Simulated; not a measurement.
**Si3TeW: what a guessed cell relaxes into**

Aim: relax a trial structure of Si3TeW and see where it ends.

Method: DFT PBE, scalar-relativistic, plane waves, PAW.

## 1. The structure to begin with

It takes space group Pm-3m (No. 221, cubic). Conventional cell: a = 4.564 Å, b = 4.564 Å, c = 4.564 Å, α = 90.00°, β = 90.00°, γ = 90.00°. Around Si (site symmetry 4/mmm) lie 2 Te at 2.28 Å and 8 Si at 3.23 Å and 4 W at 3.23 Å. Around Te (site symmetry m-3m) lie 6 Si at 2.28 Å. W (site symmetry m-3m) has 12 Si at 3.23 Å as nearest neighbours.

Structure file:

```xyz
5
Lattice="4.5640 0.0000 0.0000 0.0000 4.5640 0.0000 0.0000 0.0000 4.5640" Properties=species:S:1:pos:R:3 pbc="T T T"
Si    2.2820    0.0000    0.0000
Si    0.0000    2.2820    0.0000
Si    0.0000    0.0000    2.2820
Te    0.0000    0.0000    0.0000
W     2.2820    2.2820    2.2820
```

The cell is invented: species swapped into a database cell of Ho3PbC (Pm-3m, No. 221), with Si on the Ho sites, W on the Pb sites and Te on the C sites. Lengths come from tabulated atomic sizes and are only a guess.

## 2. A first look at the guess

input.yaml reads:

```yaml
crystal:
  lattice:
    - [4.56403658, 0.0, 0.0]
    - [0.0, 4.56403658, 0.0]
    - [0.0, 0.0, 4.56403658]
  atoms:
    - { symbol: Si, position: [0.5, 0.0, 0.0] }
    - { symbol: Si, position: [0.0, 0.5, 0.0] }
    - { symbol: Si, position: [0.0, 0.0, 0.5] }
    - { symbol: Te, position: [0.0, 0.0, 0.0] }
    - { symbol: W, position: [0.5, 0.5, 0.5] }
basis:
  ecutwfc: 420
kpoints:
  mp_grid: { grid: [4, 4, 4] }
hamiltonian:
  xc: pbe
scf:
  occupations: { method: gaussian, width: 0.1 }
  lower_state_search: "off"
output:
  forces: true
  stress: true
  eigenvalues: true
```

Started as:

```sh
dft run input.yaml --threads 1 --pin off --max-ram 2048MiB --backend cpu --events-out ev --progress --plain --runs-dir out
```

The program printed (excerpt; [...] marks lines left out):

```text
[...]
SCF converged after 7 iterations
Free energy (F): -19259.338481 eV
[...]
E sigma→0 (E₀):  -19259.326017 eV
Entropy (-TS):   -0.024927 eV (-4.985 meV/atom)
Fermi energy:    11.763676 eV
[...]
--- Forces (eV/Å), atoms counted from 1 ---
  atom   1  Si    -0.00000000     0.00000000     0.00000000
  atom   2  Si     0.00000000     0.00000000    -0.00000000
  atom   3  Si    -0.00000000     0.00000000    -0.00000000
  atom   4  Te    -0.00000000    -0.00000000    -0.00000000
  atom   5  W      0.00000000    -0.00000000    -0.00000000
[...]
--- Stress (GPa, compression-positive) ---
       22.731161      -0.000000       0.000000
       -0.000000      22.731161       0.000000
        0.000000      -0.000000      22.731161
  P = ⅓ Tr σ = 22.7312 GPa (227.312 kbar)
--- Band table (eV; the first three rows and the last of 10) ---
  k-point 0: bands = ["-62.6219", "-27.0268", "-27.0268", "-26.9130", "-26.9130", "-26.9130", "-26.7505", "-26.7505", "-26.7505", "-4.7569", "3.8512", "3.8512", "3.8512", "5.3963", "5.3963", "6.0383", "11.2039", "11.2039", "11.2039", "11.7506", "11.7506", "12.4159", "12.4159", "12.4159", [...]
[...]
```

Wall time 1.7 s (1 thread of Arm Neoverse V2, shared host); peak memory 0.34 GiB.

The probe gives pressure 22.7 GPa, largest force 0.00 eV/Å, gap on this mesh none (metal). A guess like this is first relaxed loosely on the coarse mesh.

## 3. Coarse relaxation

input.yaml, as its differences from that of step 2:

```diff
@@ -24 +24,6 @@
   eigenvalues: true
+relax:
+  adjacent_minimum: "off"
+  f_tol: 0.04
+  max_steps: 70
+  cell: { stress_tol: 0.4 }
```

Started as:

```sh
dft run input.yaml --threads 1 --pin off --max-ram 2048MiB --backend cpu --events-out ev --progress --plain --runs-dir out
```

The program printed:

```text
Warning: RAYON_NUM_THREADS=1 ignored (pool sized by the plan → 1); use --threads N
Engine: dft, aarch64-unknown-linux-gnu
Pseudopotentials: kind: paw
Pseudopotential: Si, paw, valence charge 4, recommended cutoff 420 eV (normal), Si.paw
Pseudopotential: Te, paw, valence charge 16, recommended cutoff 420 eV (normal), Te.paw
Pseudopotential: W, paw, valence charge 14, recommended cutoff 420 eV (normal), W.paw
Functional definition: PBE
  parameter kappa = 0.804
  parameter beta = 0.06672455060314922
  exchange = pbe_x(kappa = kappa, mu = beta*pi^2/3)
  correlation = pbe_c(beta = beta)
Crystal: 5 atoms, lattice volume = 95.071 Å³
Basis set: ecut = 420 eV, 1863 PW (Γ), exchange–correlation on 64×64×64 points (8 copies of the dense FFT grid, shifted against one another)
Bands: 26, of which v1, the nominal top of the filled ones, is band 21 counted from 1 (20 counted from 0)
Symmetry: 48 space group operations
Space group: Pm-3m (ITA 221), of the structure as read, at distance tolerance 4.6e-5 Å
k-points: 10 of 64
Non-local potential: Si, projectors of the file, l = 0: 2, l = 1: 2, l = 2: 2
Non-local potential: Te, projectors of the file, l = 0: 2, l = 1: 2, l = 2: 2, l = 3: 2
Non-local potential: W, projectors of the file, l = 0: 3, l = 1: 2, l = 2: 2, l = 3: 1
PAW form: soft (Blöchl's): semilocal exchange-correlation on the pseudo side does not see the compensation charge
PAW one-centre angular grid: Si, 110 points (default); XC on 64 Gauss nodes
PAW one-centre angular grid: Te, 590 points (default); XC on 64 Gauss nodes
PAW one-centre angular grid: W, 590 points (default); XC on 64 Gauss nodes
Initial density: superposition of atomic densities (neutral atoms: chi_scale 0, normalization atom), corrected by the library's trained network
Initial wavefunctions: pseudopotential atomic-orbital guess
Functional: x = pbe(κ = 0.804, μ = 0.2195149727645171), c = pbe(β = 0.06672455060314922)
SCF iter   1: F=—  HF=-19259.352730 eV  |F-HF|=—  |Δ(HF+E_count)|=         —  Δρ=8.17e-3  dr2=7.84e-2  ethr=1.77e-3  ⟨swp⟩=7.5  Hψ=1429  notcnv=0
preconditioner: auto → Kerker (q_TF=auto, 2.381 Å⁻¹)  [metal: Δε(μ)=0.043 eV  Ē_g=6.607 eV  σ=0.100 eV  W_gap=0.24  n_scr=18 (ndim 8)  ℏωp=18.7 eV  f_vac=0.000  D(μ)=5.09/eV (n_scr^D=56)]
SCF iter   2: F=—  HF=-19259.343463 eV  |F-HF|=—  |Δ(HF+E_count)|=   9.27e-3  Δρ=4.68e-3  dr2=2.53e-2  ethr=1.87e-4  ⟨swp⟩=1.1  Hψ=345  notcnv=0
SCF iter   3: F=—  HF=-19259.338690 eV  |F-HF|=—  |Δ(HF+E_count)|=   4.77e-3  Δρ=7.41e-4  dr2=1.26e-3  ethr=6.01e-5  ⟨swp⟩=2.0  Hψ=369  notcnv=0  defer=1
SCF iter   4: F=—  HF=-19259.338481 eV  |F-HF|=—  |Δ(HF+E_count)|=   2.09e-4  Δρ=1.75e-4  dr2=5.50e-5  ethr=2.99e-6  ⟨swp⟩=2.0  Hψ=367  notcnv=0  defer=1
SCF iter   5: F=—  HF=-19259.338481 eV  |F-HF|=—  |Δ(HF+E_count)|=   9.53e-8  Δρ=5.49e-5  dr2=3.55e-6  ethr=1.31e-7  ⟨swp⟩=2.4  Hψ=399  notcnv=0  defer=1
SCF iter   6: F=—  HF=-19259.338481 eV  |F-HF|=—  |Δ(HF+E_count)|=   1.02e-7  Δρ=1.54e-5  dr2=3.20e-7  ethr=8.46e-9  ⟨swp⟩=2.7  Hψ=479  notcnv=0  defer=1
SCF iter   7: F=-19259.338481 eV  HF=-19259.338481 eV  |F-HF|=2.26e-9  |Δ(HF+E_count)|=   3.29e-8  Δρ=3.24e-6  dr2=1.28e-8  ethr=2.38e-10  ⟨swp⟩=7.8  Hψ=1226  notcnv=0
SCF 1 converged in 7 iterations: F = -19259.338481 eV  dr2 = 1.28e-8
relax step   1: F+E_penalty+E_count = -19259.33848084 eV  Δ(F+E_penalty+E_count) = +0.000e0 eV  max|allowed force component| = 3.143e-28 eV/Å  Δτ_max = 0.0000 Å  P = +22.731 GPa  Ω = 95.071 Å³  (7 SCF iters, dr2 threshold 1.00e-7 eV, accepted)
Crystal: 5 atoms, lattice volume = 109.664 Å³
Basis set: ecut = 420 eV, 2103 PW (Γ), exchange–correlation on 64×64×64 points (8 copies of the dense FFT grid, shifted against one another)
Initial density: handed on by an earlier stage of this run
Initial wavefunctions: those handed on with the density
iter 1 solved again at ethr=1.36e-3 eV; its pass at ethr=3.10e-3 eV (dr2=5.70e-1 eV) is discarded
SCF iter   1: F=—  HF=-19260.536695 eV  |F-HF|=—  |Δ(HF+E_count)|=         —  Δρ=1.30e-2  dr2=5.71e-1  ethr=1.36e-3  ⟨swp⟩=1.0  Hψ=1504  notcnv=0
preconditioner: auto → Kerker (q_TF=auto, 2.325 Å⁻¹)  [metal: Δε(μ)=0.081 eV  Ē_g=5.894 eV  σ=0.100 eV  W_gap=0.38  n_scr=26 (ndim 8)  ℏωp=17.4 eV  f_vac=0.000  D(μ)=6.46/eV (n_scr^D=80)]
SCF iter   2: F=—  HF=-19260.495484 eV  |F-HF|=—  |Δ(HF+E_count)|=   4.12e-2  Δρ=6.72e-3  dr2=1.49e-1  ethr=1.36e-3  ⟨swp⟩=1.0  Hψ=260  notcnv=0
SCF iter   3: F=—  HF=-19260.480505 eV  |F-HF|=—  |Δ(HF+E_count)|=   1.50e-2  Δρ=8.85e-4  dr2=2.01e-3  ethr=3.55e-4  ⟨swp⟩=2.0  Hψ=283  notcnv=0
SCF iter   4: F=—  HF=-19260.480332 eV  |F-HF|=—  |Δ(HF+E_count)|=   1.73e-4  Δρ=1.46e-4  dr2=3.06e-5  ethr=4.79e-6  ⟨swp⟩=2.0  Hψ=393  notcnv=0
SCF iter   5: F=—  HF=-19260.480468 eV  |F-HF|=—  |Δ(HF+E_count)|=   1.36e-4  Δρ=4.24e-5  dr2=3.59e-6  ethr=7.29e-8  ⟨swp⟩=2.1  Hψ=379  notcnv=0
SCF iter   6: F=-19260.480467 eV  HF=-19260.480467 eV  |F-HF|=3.37e-8  |Δ(HF+E_count)|=   6.09e-7  Δρ=9.73e-6  dr2=1.10e-7  ethr=1.19e-9  ⟨swp⟩=7.8  Hψ=1277  notcnv=0
SCF 2 converged in 6 iterations: F = -19260.480467 eV  dr2 = 1.10e-7
relax step   2: F+E_penalty+E_count = -19260.48046710 eV  Δ(F+E_penalty+E_count) = -1.142e0 eV  max|allowed force component| = 9.144e-30 eV/Å  Δτ_max = 0.0000 Å  P = +4.604 GPa  Ω = 109.664 Å³  energy of the carried Pulay correction = -3.131e-3 eV  (6 SCF iters, dr2 threshold 5.00e-7 eV, accepted)
Crystal: 5 atoms, lattice volume = 114.106 Å³
Basis set: ecut = 420 eV, 2205 PW (Γ), exchange–correlation on 64×64×64 points (8 copies of the dense FFT grid, shifted against one another)
iter 1 solved again at ethr=8.89e-5 eV; its pass at ethr=3.10e-3 eV (dr2=3.73e-2 eV) is discarded
SCF iter   1: F=—  HF=-19260.562394 eV  |F-HF|=—  |Δ(HF+E_count)|=         —  Δρ=3.30e-3  dr2=3.75e-2  ethr=8.89e-5  ⟨swp⟩=1.0  Hψ=1516  notcnv=0
preconditioner: auto → Kerker (q_TF=auto, 2.310 Å⁻¹)  [metal: Δε(μ)=0.104 eV  Ē_g=5.790 eV  σ=0.100 eV  W_gap=0.45  n_scr=26 (ndim 8)  ℏωp=17.0 eV  f_vac=0.000  D(μ)=5.76/eV (n_scr^D=56)]
SCF iter   2: F=—  HF=-19260.559700 eV  |F-HF|=—  |Δ(HF+E_count)|=   2.69e-3  Δρ=1.60e-3  dr2=8.11e-3  ethr=8.89e-5  ⟨swp⟩=1.2  Hψ=263  notcnv=0
SCF iter   3: F=—  HF=-19260.558966 eV  |F-HF|=—  |Δ(HF+E_count)|=   7.34e-4  Δρ=2.49e-4  dr2=1.05e-4  ethr=1.93e-5  ⟨swp⟩=2.0  Hψ=283  notcnv=0
SCF iter   4: F=—  HF=-19260.559159 eV  |F-HF|=—  |Δ(HF+E_count)|=   1.93e-4  Δρ=2.55e-5  dr2=9.92e-7  ethr=2.50e-7  ⟨swp⟩=2.0  Hψ=360  notcnv=0
iter 5 did not close the SCF: its close was put off for the readings that it lacked (scf_convergence_deferred on its scf_iter line)
SCF iter   5: F=-19260.559159 eV  HF=-19260.559159 eV  |F-HF|=1.13e-7  |Δ(HF+E_count)|=   6.29e-8  Δρ=9.22e-6  dr2=1.86e-7  ethr=2.36e-9  ⟨swp⟩=2.2  Hψ=436  notcnv=0
SCF iter   6: F=-19260.559159 eV  HF=-19260.559159 eV  |F-HF|=3.82e-9  |Δ(HF+E_count)|=   3.69e-8  Δρ=2.34e-6  dr2=1.01e-8  ethr=4.42e-10  ⟨swp⟩=3.3  Hψ=991  notcnv=0
SCF 3 converged in 6 iterations: F = -19260.559159 eV  dr2 = 1.01e-8
relax step   3: F+E_penalty+E_count = -19260.55915888 eV  Δ(F+E_penalty+E_count) = -7.869e-2 eV  max|allowed force component| = 9.315e-30 eV/Å  Δτ_max = 0.0000 Å  P = +1.261 GPa  Ω = 114.106 Å³  energy of the carried Pulay correction = -3.998e-3 eV  (6 SCF iters, dr2 threshold 5.00e-7 eV, accepted)
Crystal: 5 atoms, lattice volume = 115.877 Å³
Basis set: ecut = 420 eV, 2301 PW (Γ), exchange–correlation on 64×64×64 points (8 copies of the dense FFT grid, shifted against one another)
iter 1 solved again at ethr=1.18e-5 eV; its pass at ethr=3.10e-3 eV (dr2=4.94e-3 eV) is discarded
SCF iter   1: F=—  HF=-19260.566662 eV  |F-HF|=—  |Δ(HF+E_count)|=         —  Δρ=1.25e-3  dr2=5.36e-3  ethr=1.18e-5  ⟨swp⟩=1.5  Hψ=1354  notcnv=0
preconditioner: auto → Kerker (q_TF=auto, 2.304 Å⁻¹)  [metal: Δε(μ)=0.114 eV  Ē_g=5.741 eV  σ=0.100 eV  W_gap=0.48  n_scr=26 (ndim 8)  ℏωp=16.9 eV  f_vac=0.000  D(μ)=5.77/eV (n_scr^D=56)]
SCF iter   2: F=—  HF=-19260.566283 eV  |F-HF|=—  |Δ(HF+E_count)|=   3.79e-4  Δρ=5.99e-4  dr2=1.12e-3  ethr=1.18e-5  ⟨swp⟩=1.3  Hψ=264  notcnv=0
SCF iter   3: F=—  HF=-19260.566188 eV  |F-HF|=—  |Δ(HF+E_count)|=   9.54e-5  Δρ=9.73e-5  dr2=1.46e-5  ethr=2.67e-6  ⟨swp⟩=2.0  Hψ=277  notcnv=0
SCF iter   4: F=—  HF=-19260.566404 eV  |F-HF|=—  |Δ(HF+E_count)|=   2.16e-4  Δρ=1.17e-5  dr2=2.47e-7  ethr=1.19e-9  ⟨swp⟩=5.6  Hψ=1400  notcnv=0
iter 5 did not close the SCF: its close was put off for the readings that it lacked (scf_convergence_deferred on its scf_iter line)
SCF iter   5: F=-19260.566404 eV  HF=-19260.566404 eV  |F-HF|=9.64e-9  |Δ(HF+E_count)|=   2.02e-8  Δρ=2.22e-6  dr2=1.37e-8  ethr=5.87e-10  ⟨swp⟩=2.1  Hψ=374  notcnv=0
SCF iter   6: F=-19260.566404 eV  HF=-19260.566404 eV  |F-HF|=1.11e-9  |Δ(HF+E_count)|=   2.60e-9  Δρ=9.07e-7  dr2=1.45e-9  ethr=3.26e-11  ⟨swp⟩=1.5  Hψ=726  notcnv=0
SCF 4 converged in 6 iterations: F = -19260.566404 eV  dr2 = 1.45e-9
relax step   4: F+E_penalty+E_count = -19260.56640356 eV  Δ(F+E_penalty+E_count) = -7.245e-3 eV  max|allowed force component| = 7.416e-29 eV/Å  Δτ_max = 0.0000 Å  P = +0.128 GPa  Ω = 115.877 Å³  energy of the carried Pulay correction = -4.333e-3 eV  (6 SCF iters, dr2 threshold 5.00e-7 eV, accepted)
Basis set: ecut = 420 eV, 2301 PW (Γ), exchange–correlation on 72×72×72 points (8 copies of the dense FFT grid, shifted against one another)
Initial wavefunctions: pseudopotential atomic-orbital guess (no wavefunctions were taken with the density)
iter 1 solved again at ethr=3.57e-7 eV; its pass at ethr=3.10e-3 eV (dr2=1.50e-4 eV) is discarded
SCF iter   1: F=—  HF=-19260.572661 eV  |F-HF|=—  |Δ(HF+E_count)|=         —  Δρ=3.50e-4  dr2=8.18e-6  ethr=3.57e-7  ⟨swp⟩=3.7  Hψ=2011  notcnv=0
preconditioner: auto → Kerker (q_TF=auto, 2.304 Å⁻¹)  [metal: Δε(μ)=0.117 eV  Ē_g=5.747 eV  σ=0.100 eV  W_gap=0.49  n_scr=26 (ndim 8)  ℏωp=16.9 eV  f_vac=0.000  D(μ)=5.68/eV (n_scr^D=56)]
SCF iter   2: F=—  HF=-19260.573019 eV  |F-HF|=—  |Δ(HF+E_count)|=   3.58e-4  Δρ=1.79e-4  dr2=2.18e-6  ethr=1.95e-8  ⟨swp⟩=2.6  Hψ=443  notcnv=0
SCF iter   3: F=—  HF=-19260.573142 eV  |F-HF|=—  |Δ(HF+E_count)|=   1.22e-4  Δρ=1.58e-5  dr2=3.21e-8  ethr=5.19e-9  ⟨swp⟩=2.1  Hψ=394  notcnv=0
iter 4 did not close the SCF: its close was put off for the readings that it lacked (scf_convergence_deferred on its scf_iter line)
SCF iter   4: F=-19260.573143 eV  HF=-19260.573143 eV  |F-HF|=6.50e-9  |Δ(HF+E_count)|=   7.70e-7  Δρ=1.76e-6  dr2=1.45e-9  ethr=7.64e-11  ⟨swp⟩=2.1  Hψ=420  notcnv=0
iter 5 did not close the SCF: its close was put off for the readings that it lacked (scf_convergence_deferred on its scf_iter line)
SCF iter   5: F=-19260.573143 eV  HF=-19260.573143 eV  |F-HF|=0.00e0  |Δ(HF+E_count)|=   6.85e-9  Δρ=2.05e-7  dr2=5.51e-11  ethr=3.45e-12  ⟨swp⟩=2.2  Hψ=416  notcnv=0
SCF iter   6: F=-19260.573143 eV  HF=-19260.573143 eV  |F-HF|=0.00e0  |Δ(HF+E_count)|=  1.82e-11  Δρ=5.53e-8  dr2=5.48e-12  ethr=1.00e-12  ⟨swp⟩=2.9  Hψ=807  notcnv=0
SCF 5 converged in 6 iterations: F = -19260.573143 eV  dr2 = 5.48e-12
relax step   5: F+E_penalty+E_count = -19260.57314254 eV  Δ(F+E_penalty+E_count) = -6.739e-3 eV  max|allowed force component| = 8.163e-29 eV/Å  Δτ_max = 0.0000 Å  P = +0.181 GPa  Ω = 115.877 Å³  stress off target by 1.81e-1 GPa  SCF on the basis re-selected at this cell (its energy is not comparable with the rows above)  (6 SCF iters)
basis re-selected at this cell: Δ(F+E_penalty+E_count) = -6.739e-3 eV, ΔP = +0.053 GPa vs the last step (what re-selecting the basis moved, of the pressure what is left beyond the Pulay correction that the steps carried, after the strain that the cell walked since its last selection, with what the two solves' SCF thresholds leave and, on support functions, any second-order correction that the steps lacked; it is no measure of the basis error at this ecutwfc). The dense FFT grid was sized anew with the basis: this SCF ran on 36×36×36 points, the steps before it on 32×32×32, so part of this shift can come from that change (see relax.cell in the input reference). This SCF's stress stands 1.81e-1 GPa from its target on what of the cell is left free (relax.cell.stress_tol is 4.00e-1 GPa) and its largest allowed force component is 8.16e-29 eV/Å (relax.f_tol is 4.00e-2 eV/Å): within both
SCF converged after 6 iterations
Free energy (F): -19260.573143 eV
Harris-Foulkes:  -19260.573143 eV  (|F-HF|=0.00e0)
Internal energy: -19260.544751 eV  (E = F + TS)
E sigma→0 (E₀):  -19260.558947 eV
Entropy (-TS):   -0.028391 eV (-5.678 meV/atom)
Fermi energy:    8.980273 eV
--- Per-component energies (eV) ---
  E_band       = -502.247990
  E_kinetic    = 737.394356
  E_local      = -2787.298268  (includes V_loc(G=0)·N_el)
  E_nonlocal   = -227.470481
  E_hartree    = 1379.664733
  E_xc         = -548.871471
  E_vxc        = -472.611385  (∫ρ·V_xc dr)
  E_paw        = -14762.289319  (= ΣΔE_a)
  E_vpaw       = -511.591380  (= ΣTr[D̂ρ^β])
  E_aug_tail   = -0.000225  (compensation charges beyond the density's cutoff)
  E_ewald      = -3051.674076
  E_smearing   = -0.028391  (= −TS)
  E_closure    = 0.000000  (closes the sum)
  Σ components = -19260.573143   (vs F -19260.573143, Δ=0.00e0)
--- Forces (eV/Å), atoms counted from 1 ---
  atom   1  Si    -0.00000000     0.00000000     0.00000000
  atom   2  Si    -0.00000000    -0.00000000    -0.00000000
  atom   3  Si    -0.00000000     0.00000000    -0.00000000
  atom   4  Te    -0.00000000     0.00000000     0.00000000
  atom   5  W      0.00000000     0.00000000     0.00000000
  max |Σ_I F_I| component: 9.67e-29 eV/Å
--- Stress (GPa, compression-positive) ---
        0.180956      -0.000000      -0.000000
       -0.000000       0.180956       0.000000
       -0.000000       0.000000       0.180956
  P = ⅓ Tr σ = 0.1810 GPa (1.810 kbar)
--- Band table (eV; the first three rows and the last of 10) ---
  k-point 0: bands = ["-65.5313", "-29.6498", "-29.6498", "-29.6498", "-29.5785", "-29.5785", "-29.5196", "-29.5196", "-29.5196", "-6.1863", "2.0427", "2.0427", "2.0427", "2.6910", "2.6910", "3.3867", "8.6962", "8.6962", "8.6962", "8.9284", "8.9284", "9.5085", "9.5085", "9.5085", "9.9797", "9.9797"]
  k-point 1: bands = ["-65.5313", "-29.6501", "-29.6498", "-29.6498", "-29.5785", "-29.5777", "-29.5196", "-29.5195", "-29.5195", "-6.0502", "0.1215", "2.1237", "2.1237", "2.8047", "3.3744", "5.7899", "7.8469", "7.8796", "8.1910", "8.1910", "8.7432", "8.7432", "8.7747", "9.1679", "10.8377", "10.8377"]
  k-point 2: bands = ["-65.5313", "-29.6505", "-29.6498", "-29.6498", "-29.5785", "-29.5770", "-29.5196", "-29.5195", "-29.5195", "-5.8955", "-0.7661", "2.2105", "2.2105", "2.9328", "3.7377", "6.7623", "7.2138", "7.8790", "7.8790", "8.1889", "8.1889", "8.6260", "8.8597", "10.3855", "10.3915", "11.4902"]
  k-point 9: bands = ["-65.5313", "-29.6504", "-29.6504", "-29.6504", "-29.5763", "-29.5763", "-29.5195", "-29.5195", "-29.5195", "-5.3074", "-0.3546", "-0.3546", "-0.3546", "5.6416", "5.6416", "5.6416", "7.6186", "8.7946", "8.7946", "8.7946", "9.3238", "9.3238", "9.7476", "9.7476", "10.8252", "10.8252"]
--- Relaxed structure (4 steps of the walk, 4 accepted, 1 SCFs on fresh bases) ---
  F+E_penalty+E_count = -19260.57314254 eV   max|allowed force component| = 8.163e-29 eV/Å   (the final SCF, on the basis selected at the relaxed cell)
  cell:  # Å, volume = 115.8767 Å³
    - [4.875270928269211, -4.172848212839011e-33, 1.2839532962581573e-33]
    - [-3.659266894335748e-33, 4.875270928269211, -2.5679065925163143e-34]
    - [1.2839532962581573e-33, -2.5679065925163143e-34, 4.875270928269212]
  atoms:
    - { symbol: Si, position: [0.49999999999999994, 1.3390816622658848e-33, 2.1380295447941058e-34] }
    - { symbol: Si, position: [-1.0633883788581088e-33, 0.49999999999999994, 2.138029544794165e-34] }
    - { symbol: Si, position: [-2.756932834075902e-34, 4.951226314260338e-34, 0.49999999999999994] }
    - { symbol: Te, position: [1.0183772305475257e-33, 4.501114831147177e-35, 4.5011148311476434e-35] }
    - { symbol: W, position: [0.49999999999999994, 0.49999999999999994, 0.49999999999999994] }
```

It took 8.8 s on 1 thread of Arm Neoverse V2, shared host; peak memory 0.38 GiB.

The steps of the relaxation:

```csv
step,energy from step 1 (eV/cell),largest force component (eV/Å),pressure (GPa),volume (Å³)
1,0.0000,0.0000,22.73,95.07
2,-1.1420,0.0000,4.60,109.66
3,-1.2207,0.0000,1.26,114.11
4,-1.2279,0.0000,0.13,115.88
5,-1.2347,0.0000,0.18,115.88
```

Step 1 is the start. Step 5 repeats the geometry before it on a plane-wave basis chosen anew for that cell, so its energy need not be comparable with the rows above.

|  | before | after | change |
| --- | --- | --- | --- |
| a (Å) | 4.564 | 4.875 | +6.8 % |
| b (Å) | 4.564 | 4.875 | +6.8 % |
| c (Å) | 4.564 | 4.875 | +6.8 % |
| volume (Å³/atom) | 19.01 | 23.18 | +21.9 % |
| shortest distance (Å) | 2.282 | 2.438 | +6.8 % |
| space group (0.01 Å) | Pm-3m | Pm-3m | same |

Forces and stress were held to the start's 48 operations: a distortion of lower symmetry was not tested.

[end of part 1 of 2]
